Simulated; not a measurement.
# NH on hBN monolayer: molecular dynamics, part 2 of 2

Purpose: to see how the atoms of the slab or sheet move when hot. The start is relaxed first. Runs: 90 steps of 0.5 fs under a Langevin thermostat at 300 K; 140 steps of 0.5 fs under a Nosé-Hoover thermostat at 600 K. The slab cell is 3×3, 1 layer thick, and the adsorbate is set down on it by hand.

DFT PBEsol, plane waves, PAW, scalar-relativistic, no spin polarisation. Earlier steps stand in the parts before.

## (7) Snapshots as a file

Positions (Å) and forces (eV/Å):

```xyz
20
Lattice="7.530 0.000 0.000 -3.765 6.521 0.000 0.000 0.000 13.000" Properties=species:S:1:pos:R:3:forces:R:3 pbc="T T T" time_fs=9.0 T=156 dE=0.4822
B    -0.072   -0.056    0.958   -0.016    1.778    0.477
N     1.140    0.764    1.030    0.552   -2.365   -0.055
B    -1.324    2.140    0.903   -0.128   -0.045    0.303
N    -0.093    2.913    0.943    1.077   -1.907   -0.722
B    -2.637    4.267    1.046    1.061    0.346   -0.304
N    -1.327    5.013    1.185   -0.328   -0.967   -1.066
B     2.426    0.048    1.402   -0.709   -0.127   -0.526
N     3.722    0.707    1.077   -1.753    1.219    0.026
B     1.195    2.147    0.909   -1.616    1.345    0.642
N     2.409    2.914    0.964    1.351   -1.918   -0.217
B    -0.006    4.303    0.985   -1.105    1.004   -0.013
N     1.201    5.072    0.959   -0.478   -0.425    0.331
B     4.923    0.008    0.997    1.198   -0.809   -0.371
N     6.187    0.684    0.914    0.904    0.573   -0.177
B     3.676    2.136    0.951   -0.094    0.254    0.258
N     4.938    2.851    0.906   -0.209    0.190    0.001
B     2.443    4.318    0.981   -0.573    0.935   -0.095
N     3.688    5.024    1.027    0.403    0.264   -0.101
N    -1.391    5.596    2.561    0.224    0.749    0.636
H    -0.399    5.530    2.801    0.239   -0.094    0.972
20
Lattice="7.530 0.000 0.000 -3.765 6.521 0.000 0.000 0.000 13.000" Properties=species:S:1:pos:R:3:forces:R:3 pbc="T T T" time_fs=18.0 T=181 dE=0.7120
B    -0.067   -0.003    0.980    0.838   -1.351   -0.035
N     1.158    0.733    1.020   -0.774    1.251   -0.338
B    -1.349    2.147    0.872   -0.026   -0.049    0.777
N    -0.111    2.900    0.967    0.636    0.782   -0.964
B    -2.596    4.278    1.013   -1.305   -0.289   -0.193
N    -1.320    4.982    1.097    0.976    1.000    0.459
B     2.396    0.043    1.370   -0.186   -1.123    0.387
N     3.660    0.698    1.097    2.071    0.239   -0.654
B     1.127    2.215    0.906    1.956   -2.584    1.107
N     2.437    2.885    0.985   -1.793    0.451   -0.433
B     0.007    4.333    0.965   -0.669   -0.363   -0.106
N     1.263    5.085    0.926   -3.767   -0.430    0.165
B     4.943   -0.004    0.953    0.055    1.130    0.205
N     6.231    0.699    0.894   -1.859    0.784   -0.227
B     3.642    2.116    0.980    1.160    0.650    0.035
N     4.928    2.859    0.915   -0.379   -0.774   -0.207
B     2.433    4.342    0.955    2.142   -1.685    0.125
N     3.685    5.006    0.999    1.305    2.042    0.026
N    -1.389    5.565    2.537   -1.731    0.692   -0.596
H    -0.470    5.497    2.921    1.350   -0.373    0.468
20
Lattice="7.530 0.000 0.000 -3.765 6.521 0.000 0.000 0.000 13.000" Properties=species:S:1:pos:R:3:forces:R:3 pbc="T T T" time_fs=27.0 T=247 dE=0.5759
B    -0.065   -0.013    0.977    0.352    0.162   -0.247
N     1.143    0.735    1.005    0.122   -0.992    0.212
B    -1.372    2.165    0.904    1.825   -0.093    0.160
N    -0.107    2.912    0.958    0.892   -0.483   -0.487
B    -2.603    4.280    0.956    0.492   -0.941    0.323
N    -1.306    5.004    1.063   -0.356   -0.428    0.041
B     2.383   -0.025    1.340    0.776    1.452   -0.150
N     3.661    0.693    1.086    1.871    0.092   -0.527
B     1.151    2.146    0.953   -0.334    0.400    0.214
N     2.416    2.841    0.974    0.644    1.735    0.203
B     0.025    4.342    0.945   -2.121   -1.456   -0.121
N     1.195    5.075    0.912    2.454    0.208   -0.042
B     4.955    0.022    0.900   -0.853   -0.022    0.792
N     6.236    0.731    0.879   -1.595   -0.737   -0.050
B     3.680    2.117    1.030   -1.266   -0.614   -0.607
N     4.909    2.824    0.902    0.198    1.957    0.084
B     2.491    4.310    0.953   -1.417   -0.361   -0.030
N     3.739    5.034    0.993   -1.267    0.559   -0.256
N    -1.409    5.574    2.512   -2.011   -0.265   -0.302
H    -0.529    5.348    2.905    1.595   -0.173    0.788
20
Lattice="7.530 0.000 0.000 -3.765 6.521 0.000 0.000 0.000 13.000" Properties=species:S:1:pos:R:3:forces:R:3 pbc="T T T" time_fs=36.0 T=300 dE=0.7304
B    -0.053   -0.035    0.999   -1.356    0.817   -0.541
N     1.099    0.739    0.983    3.268   -0.778    0.882
B    -1.323    2.168    0.964   -0.683   -0.705   -0.861
N    -0.085    2.910    0.923    0.284   -0.864    0.213
B    -2.592    4.283    0.921   -1.136   -0.131    0.903
N    -1.304    4.985    1.070   -0.988    0.391   -0.098
B     2.404   -0.011    1.353    0.124    0.949   -0.600
N     3.728    0.653    1.115   -1.448    2.336    0.012
B     1.143    2.141    0.997    0.602    1.041   -0.739
N     2.420    2.884    0.973    0.157   -1.382    0.705
B    -0.018    4.314    0.917    0.808    0.800   -0.183
N     1.190    5.101    0.852    0.966   -1.759    0.520
B     4.978    0.038    0.939   -0.281   -1.671    0.015
N     6.233    0.703    0.890   -0.262    1.289    0.574
B     3.667    2.090    1.067   -0.052    0.735   -1.073
N     4.903    2.852    0.897    1.065   -0.125    0.390
B     2.470    4.310    0.957   -0.919    1.361   -0.297
N     3.720    5.067    1.021   -0.044   -1.874   -0.504
N    -1.437    5.572    2.498   -1.508   -0.290   -0.131
H    -0.551    5.362    2.895    1.404   -0.139    0.812
20
Lattice="7.530 0.000 0.000 -3.765 6.521 0.000 0.000 0.000 13.000" Properties=species:S:1:pos:R:3:forces:R:3 pbc="T T T" time_fs=45.0 T=243 dE=0.8113
B    -0.081   -0.033    0.982    1.542    0.298    0.196
N     1.147    0.725    1.019    0.376    0.054    0.431
B    -1.294    2.105    0.970   -1.655    3.082   -0.706
N    -0.060    2.862    0.921   -1.551    1.611    0.004
B    -2.612    4.281    0.986   -0.970    0.770    0.317
N    -1.325    4.984    1.105    0.878    0.319   -0.189
B     2.426    0.038    1.396   -0.223   -0.492   -0.418
N     3.760    0.691    1.127   -1.357    0.294    0.537
B     1.134    2.172    1.019    2.760   -1.917   -0.738
N     2.411    2.877    0.979    0.364    0.244    0.555
B    -0.014    4.299    0.892   -0.285    0.271    0.176
N     1.216    5.081    0.797   -2.306   -0.176    0.662
B     4.989   -0.002    0.993   -0.498    0.189   -0.696
N     6.233    0.725    0.922   -0.762   -1.740    0.360
B     3.687    2.107    1.073   -0.181    1.890   -1.103
N     4.926    2.894    0.906    1.062   -2.821    0.544
B     2.401    4.360    0.919    2.568   -2.395    0.288
N     3.680    5.039    1.041   -0.010    0.212   -0.634
N    -1.459    5.545    2.512   -0.547    0.767    0.229
H    -0.579    5.448    3.001    0.795   -0.459    0.184
```

On run 1: Against a set 300 K the second half averages 254 K with a spread of 45 K (in equilibrium 20 atoms would scatter by about 55 K, over a far longer run); 36 meV/atom has gone into potential energy, and a thermostat that acts over some 20 fs has not made it up in 45 fs. No atom gets farther than 0.24 Å from its start, with the drift of the whole removed, against a typical distance of 1.4 Å between sites at the start.

## (8) Run 2

140 steps of 0.5 fs under a Nosé-Hoover thermostat at 600 K, starting from the last frame of an earlier run, at rest.

The input, input.yaml:

```yaml
accuracy: low
crystal:
  lattice:
    - [7.53, 0.0, 0.0]
    - [-3.765, 6.521171, 0.0]
    - [0.0, 0.0, 13.0]
  atoms:
    - { symbol: B, position: [-0.01327616, -0.00506209, 0.07552786] }
    - { symbol: "N", position: [0.2078526, 0.11112259, 0.07841685] }
    - { symbol: B, position: [-0.01037815, 0.32284762, 0.07463552] }
    - { symbol: "N", position: [0.21156596, 0.43893761, 0.07085576] }
    - { symbol: B, position: [-0.01862014, 0.65641441, 0.07586597] }
    - { symbol: "N", position: [0.20609414, 0.76425962, 0.08503077] }
    - { symbol: B, position: [0.32513808, 0.0058845, 0.10739933] }
    - { symbol: "N", position: [0.55227547, 0.10599153, 0.08671456] }
    - { symbol: B, position: [0.31710978, 0.33301191, 0.0783706] }
    - { symbol: "N", position: [0.54070883, 0.44110209, 0.07531402] }
    - { symbol: B, position: [0.32773042, 0.65921626, 0.06863318] }
    - { symbol: "N", position: [0.55116998, 0.77922122, 0.06127412] }
    - { symbol: B, position: [0.66235695, -0.00029654, 0.07636197] }
    - { symbol: "N", position: [0.88341055, 0.1111697, 0.0708849] }
    - { symbol: B, position: [0.65124944, 0.32310402, 0.08249851] }
    - { symbol: "N", position: [0.87617483, 0.44384144, 0.0697233] }
    - { symbol: B, position: [0.65316077, 0.66858797, 0.07069559] }
    - { symbol: "N", position: [0.87507715, 0.77263947, 0.08010885] }
    - { symbol: "N", position: [0.23138779, 0.85036355, 0.19321282] }
    - { symbol: H, position: [0.34088094, 0.83548924, 0.23084354] }
basis:
  ecutwfc: 420.0
kpoints:
  mp_grid: { grid: [2, 2, 1] }
hamiltonian:
  xc: pbesol
scf:
  occupations: { method: fermi_dirac, width: 0.05 }
  lower_state_search: "off"
  max_iter: 82
md:
  timestep: 0.5
  n_steps: 140
  ensemble: nvt_nose_hoover
  temperature: 600.0
  initial_velocities: zero
  seed: 374875
  nose_hoover: { tau: 100.0, chain_length: 1 }
```

Launch:

```
$ dft run input.yaml --threads 1 --pin off --max-ram 3072MiB --backend cpu --events-out ev --progress --plain --runs-dir out
```

Standard output, shortened:

```text
Warning: md: disabling space-group detection — thermal motion breaks the input geometry's symmetry, so no spatial operation reduces the k-mesh or symmetrises the density; time reversal is kept, so that k and −k are solved as one point where they differ and the mesh holds both, and exact [...]
Warning: RAYON_NUM_THREADS=1 ignored (pool sized by the plan → 1); use --threads N
[...]
Pseudopotentials: kind: paw
Pseudopotential: B, paw, valence charge 3, recommended cutoff 420 eV (normal), B.paw
Pseudopotential: N, paw, valence charge 5, recommended cutoff 420 eV (normal), N.paw
[...]
md step     6: t =     3.00 fs  T =    99.8 K  F+E_penalty+E_count = -5195.00776468 eV  E_kin = 0.245195 eV  conserved = -5194.76268540 eV  (2 SCF iters)
[...]
md step     9: t =     4.50 fs  T =   173.6 K  F+E_penalty+E_count = -5195.18896372 eV  E_kin = 0.426308 eV  conserved = -5194.76312205 eV  (2 SCF iters)
[...]
md step    12: t =     6.00 fs  T =   224.7 K  F+E_penalty+E_count = -5195.31418094 eV  E_kin = 0.551900 eV  conserved = -5194.76341638 eV  (3 SCF iters)
md step    13: t =     6.50 fs  T =   233.4 K  F+E_penalty+E_count = -5195.33535618 eV  E_kin = 0.573314 eV  conserved = -5194.76346572 eV  (3 SCF iters)
```

## (9) More of the same log: dynamics from the last frame of the run before

Output, continued, shortened:

```text
md step    14: t =     7.00 fs  T =   237.3 K  F+E_penalty+E_count = -5195.34447219 eV  E_kin = 0.582740 eV  conserved = -5194.76347006 eV  (2 SCF iters)
[...]
md step    28: t =    14.00 fs  T =   141.5 K  F+E_penalty+E_count = -5195.10343253 eV  E_kin = 0.347503 eV  conserved = -5194.76234141 eV  (3 SCF iters)
[...]
  atom   4  N     -0.57611055     0.25782056    -0.06549364
  atom   5  B     -1.32786816     1.03473252    -0.47646410
  atom   6  N      1.55172867    -0.23871637     0.57281097
  atom   7  B     -0.36094997     0.70035963    -0.19189107
  atom   8  N      0.37490065    -2.10636077    -0.26692264
[...]
--- MD trajectory: 140 steps, t = 0.0 → 70.0 fs ---
  final state: T = 180.9 K   F+E_penalty+E_count = -5195.04546096 eV   E_kin = 0.444320 eV
  conserved energy: peak-to-peak 1.842e-3 eV (9.211e-5 eV/atom) over 70.0 fs
```

Wall time 12 min (1 thread of Arm Neoverse V1, shared host); peak memory 0.82 GiB.

## (10) What the atoms did

The trajectory, every 6 steps (energies from step 0); msd is the mean square displacement from the start, the centre of mass held:

```csv
time (fs),T (K),potential energy change (meV/atom),conserved energy change (meV/atom),height over the top layer (Å),msd H (Å²),msd N (Å²),msd B (Å²)
0.0,0,0.0,0.00,1.54,0.000,0.000,0.000
3.0,100,-12.3,-0.05,1.55,0.001,0.000,0.000
6.0,225,-27.6,-0.09,1.55,0.005,0.000,0.001
9.0,209,-25.5,-0.06,1.56,0.013,0.001,0.003
12.0,142,-17.3,-0.03,1.57,0.026,0.002,0.005
15.0,155,-18.7,-0.04,1.58,0.035,0.003,0.006
18.0,192,-23.1,-0.08,1.59,0.029,0.004,0.006
21.0,152,-18.0,-0.05,1.60,0.022,0.005,0.006
24.0,119,-13.8,-0.03,1.61,0.023,0.006,0.006
27.0,186,-21.8,-0.06,1.62,0.019,0.006,0.006
30.0,247,-29.0,-0.07,1.62,0.015,0.007,0.005
33.0,212,-24.3,-0.06,1.61,0.025,0.008,0.005
36.0,151,-16.4,-0.03,1.61,0.033,0.010,0.005
39.0,162,-17.6,-0.04,1.60,0.031,0.012,0.005
42.0,198,-21.5,-0.07,1.59,0.032,0.014,0.004
45.0,182,-19.1,-0.04,1.59,0.031,0.016,0.004
48.0,177,-18.1,-0.05,1.58,0.020,0.017,0.004
51.0,198,-20.2,-0.06,1.59,0.016,0.019,0.006
54.0,192,-18.9,-0.05,1.59,0.021,0.021,0.008
57.0,162,-14.7,-0.04,1.60,0.018,0.022,0.011
60.0,161,-14.1,-0.03,1.61,0.016,0.023,0.013
63.0,209,-19.4,-0.05,1.62,0.027,0.023,0.013
66.0,225,-20.6,-0.06,1.63,0.026,0.023,0.014
69.0,188,-15.2,-0.03,1.65,0.017,0.023,0.014
70.0,181,-14.2,-0.02,1.65,0.018,0.023,0.014
```

time (fs), T (K) and a bar:
```
      0.0          0 
      3.0        100 ############
      6.0        225 ###########################
      9.0        209 #########################
     12.0        142 #################
     15.0        155 ###################
     18.5        190 #######################
     21.5        143 #################
     24.5        123 ###############
     27.5        201 ########################
     30.5        248 ##############################
     33.5        199 ########################
     36.5        148 ##################
     39.5        169 ####################
     42.5        198 ########################
     45.5        179 ######################
     48.5        179 ######################
     51.5        202 ########################
     55.0        181 ######################
     58.0        156 ###################
     61.0        176 #####################
     64.0        220 ###########################
     67.0        217 ##########################
     70.0        181 ######################
```

## (11) Snapshots as a file

Positions (Å) and forces (eV/Å):

```xyz
20
Lattice="7.530 0.000 0.000 -3.765 6.521 0.000 0.000 0.000 13.000" Properties=species:S:1:pos:R:3:forces:R:3 pbc="T T T" time_fs=14.0 T=141 dE=-0.3418
B    -0.039   -0.005    0.993   -1.196   -0.224   -0.051
N     1.184    0.714    1.042   -0.062   -0.131   -0.120
B    -1.353    2.195    0.925    1.974   -2.646    0.180
N    -0.083    2.901    0.920    1.054   -1.343   -0.288
B    -2.633    4.290    1.007    0.805   -0.510   -0.039
N    -1.320    5.004    1.091   -0.941   -0.085   -0.064
B     2.433    0.002    1.372    0.268    0.214    0.282
N     3.693    0.732    1.145    0.960   -0.209   -0.709
B     1.216    2.115    0.963   -1.633    1.443    0.089
N     2.446    2.876    1.006   -0.193   -0.381   -0.238
B    -0.033    4.315    0.906   -0.169   -0.439    0.099
N     1.165    5.048    0.841    1.708    0.212    0.414
B     4.938   -0.001    0.950   -0.124   -0.105    0.305
N     6.212    0.692    0.940   -0.007    1.297   -0.187
B     3.686    2.160    1.007    0.174   -1.538    0.373
N     4.944    2.834    0.934   -1.227    2.646   -0.096
B     2.471    4.282    0.931   -1.631    2.051   -0.011
N     3.695    5.045    1.005    0.046   -0.031   -0.234
N    -1.448    5.569    2.545    0.729   -0.653    0.289
H    -0.523    5.284    2.946   -0.535    0.433    0.006
20
Lattice="7.530 0.000 0.000 -3.765 6.521 0.000 0.000 0.000 13.000" Properties=species:S:1:pos:R:3:forces:R:3 pbc="T T T" time_fs=28.0 T=215 dE=-0.5059
B    -0.070   -0.007    0.998    0.117    0.386   -0.321
N     1.181    0.716    1.052   -0.593    0.228   -0.119
B    -1.301    2.113    0.899   -1.229    2.003    0.413
N    -0.046    2.849    0.884   -1.010    0.802   -0.325
B    -2.624    4.294    1.021   -0.373    0.356   -0.390
N    -1.344    5.007    1.085    1.021   -0.266    0.857
B     2.442    0.001    1.387   -0.456    0.208    0.176
N     3.707    0.708    1.094   -0.608    0.550   -0.392
B     1.197    2.152    0.924    0.740   -1.025    0.704
N     2.447    2.878    1.005   -0.039    0.689   -0.485
B    -0.054    4.281    0.938    0.771    0.117   -0.011
N     1.188    5.048    0.941   -1.219    0.145   -0.039
B     4.900   -0.006    0.945    1.411   -0.343    0.464
N     6.173    0.719    0.940    0.802   -1.634   -0.303
B     3.694    2.138    0.972    0.043    0.346    0.556
N     4.942    2.893    0.951    0.750   -1.649   -0.356
B     2.441    4.347    0.952    0.376   -1.050    0.000
N     3.696    5.060    0.939   -0.351    0.058    0.406
N    -1.411    5.562    2.589   -0.461    0.208   -0.713
H    -0.500    5.349    3.009    0.307   -0.129   -0.121
20
Lattice="7.530 0.000 0.000 -3.765 6.521 0.000 0.000 0.000 13.000" Properties=species:S:1:pos:R:3:forces:R:3 pbc="T T T" time_fs=42.0 T=198 dE=-0.4299
B    -0.096    0.013    0.957    1.664   -1.249    0.109
N     1.136    0.724    1.054    1.052   -0.194    0.319
B    -1.337    2.150    0.924    0.628   -0.675   -0.578
N    -0.067    2.849    0.814    0.198    0.250    0.521
B    -2.623    4.313    0.979   -0.197   -0.334    0.094
N    -1.304    4.976    1.164   -0.606    0.030   -0.380
B     2.413    0.031    1.416    0.386   -0.248   -0.697
N     3.697    0.715    1.002    0.472   -0.545    1.013
B     1.196    2.134    0.970   -0.017    0.528   -0.647
N     2.444    2.914    0.956   -0.074   -1.481    0.529
B    -0.011    4.261    0.969   -1.354    0.212   -0.080
N     1.159    5.043    1.044    0.811    0.171   -0.021
B     4.968   -0.030    1.013   -1.612    0.877   -0.441
N     6.216    0.680    0.905   -1.838    1.718    0.278
B     3.707    2.136    1.004   -0.612    0.648   -0.753
N     4.960    2.870    0.933   -0.706    0.412    0.149
B     2.409    4.341    0.974    1.232   -0.223   -0.180
N     3.672    5.072    0.916    0.460   -0.440    0.294
N    -1.387    5.564    2.568    0.132    0.557    0.177
H    -0.425    5.434    2.913   -0.019   -0.014    0.292
20
Lattice="7.530 0.000 0.000 -3.765 6.521 0.000 0.000 0.000 13.000" Properties=species:S:1:pos:R:3:forces:R:3 pbc="T T T" time_fs=56.0 T=170 dE=-0.3175
B    -0.020   -0.037    0.931   -2.008    1.479    0.555
N     1.185    0.717    1.078   -0.678   -0.015   -0.713
B    -1.335    2.157    0.876   -0.182   -0.342   -0.104
N    -0.078    2.881    0.796    0.342   -0.472    0.281
B    -2.630    4.284    0.958    0.747   -0.338    0.697
N    -1.329    4.955    1.214   -0.471    0.535   -0.442
B     2.452    0.021    1.368   -0.152   -0.111    0.654
N     3.688    0.711    1.012   -0.351    1.293   -0.058
B     1.187    2.144    0.937   -0.935   -0.404   -0.174
N     2.431    2.848    0.954   -0.036    1.515   -0.012
B    -0.062    4.292    0.995    1.647   -0.101    0.159
N     1.184    5.040    1.137    0.226    0.010   -0.814
B     4.895    0.018    1.026    2.064   -1.311   -0.174
N     6.173    0.727    0.898    1.421   -1.286    0.054
B     3.666    2.168    0.942    0.758   -2.037   -0.004
N     4.920    2.867    0.920    0.428    0.241   -0.387
B     2.481    4.290    0.973   -2.241    0.971    0.376
N     3.707    5.033    0.925   -0.107    0.311   -0.176
N    -1.359    5.636    2.567   -0.045   -0.021    0.731
H    -0.439    5.435    3.020   -0.424    0.083   -0.447
20
Lattice="7.530 0.000 0.000 -3.765 6.521 0.000 0.000 0.000 13.000" Properties=species:S:1:pos:R:3:forces:R:3 pbc="T T T" time_fs=70.0 T=181 dE=-0.2838
B    -0.098    0.006    0.982    2.688   -2.104   -0.199
N     1.159    0.704    1.027   -0.186    0.360   -0.260
B    -1.335    2.133    0.809   -0.185    0.417    0.643
N    -0.077    2.881    0.816   -0.576    0.258   -0.066
B    -2.606    4.251    1.025   -1.328    1.035   -0.476
N    -1.345    4.982    1.212    1.552   -0.239    0.573
B     2.445    0.017    1.383   -0.361    0.700   -0.192
N     3.719    0.717    1.030    0.375   -2.106   -0.267
B     1.137    2.123    0.878    1.756    0.110    0.659
N     2.405    2.881    0.954    0.135   -0.834   -0.421
B     0.002    4.301    1.040   -1.621   -0.317   -0.135
N     1.209    5.062    1.146   -1.150   -0.290   -0.264
B     4.981   -0.034    1.008   -1.223    1.456    0.160
N     6.224    0.684    0.895   -1.679    1.270   -0.311
B     3.667    2.089    0.873   -0.335    2.534    0.609
N     4.926    2.847    0.863    0.490   -0.666   -0.339
B     2.410    4.329    1.011    2.407   -1.036   -0.340
N     3.702    5.036    0.931   -0.601    0.096    0.754
N    -1.375    5.714    2.628   -0.802   -0.640   -0.547
H    -0.451    5.484    2.977    0.642   -0.003    0.419
```

On run 2: Against a set 600 K the second half averages 184 K with a spread of 21 K (in equilibrium 20 atoms would scatter by about 112 K, over a far longer run). The atoms start at rest, and a Nosé-Hoover thermostat can only scale motion that exists, so heating is slow. The conserved energy strays from its start by at most 0.09 meV/atom, 0.4 % of the mean kinetic energy, which is good for a step of 0.5 fs. No atom gets farther than 0.36 Å from its start, with the drift of the whole removed, against a typical distance of 1.4 Å between sites at the start.

## (12) Results

This closing draws on all 2 parts.

| quantity | value |
| --- | --- |
| relaxation of the start | 11 moves, 2.994 eV lower |
| run 1: length | 90 steps of 0.5 fs |
| run 1: temperature, first and last step | 285 and 243 K |
| run 1: temperature, second half | mean 254 K, from 168 to 336 K |
| run 1: potential energy, second half | +36 meV/atom from this run's first step |
| run 1: mean square displacement, second half | H 0.021, N 0.008, B 0.006 Å² |
| run 2: length | 140 steps of 0.5 fs |
| run 2: temperature, first and last step | 0 and 181 K |
| run 2: temperature, second half | mean 184 K, from 148 to 226 K |
| run 2: potential energy, second half | -18 meV/atom from this run's first step |
| run 2: largest change of the conserved energy | 0.09 meV/atom |
| run 2: mean square displacement, second half | H 0.024, N 0.019, B 0.008 Å² |

**Reading.** Mean temperatures of the second halves: 254 K, 184 K. In the last run: no atom gets farther than 0.36 Å from its start, with the drift of the whole removed, against a typical distance of 1.4 Å between sites at the start. A run of 70 fs with 20 atoms shows the motion but fixes no equilibrium value. The nuclei move classically, without zero-point motion, which matters most for hydrogen. The settings are cheap ones for dynamics (low accuracy level or one k-point).
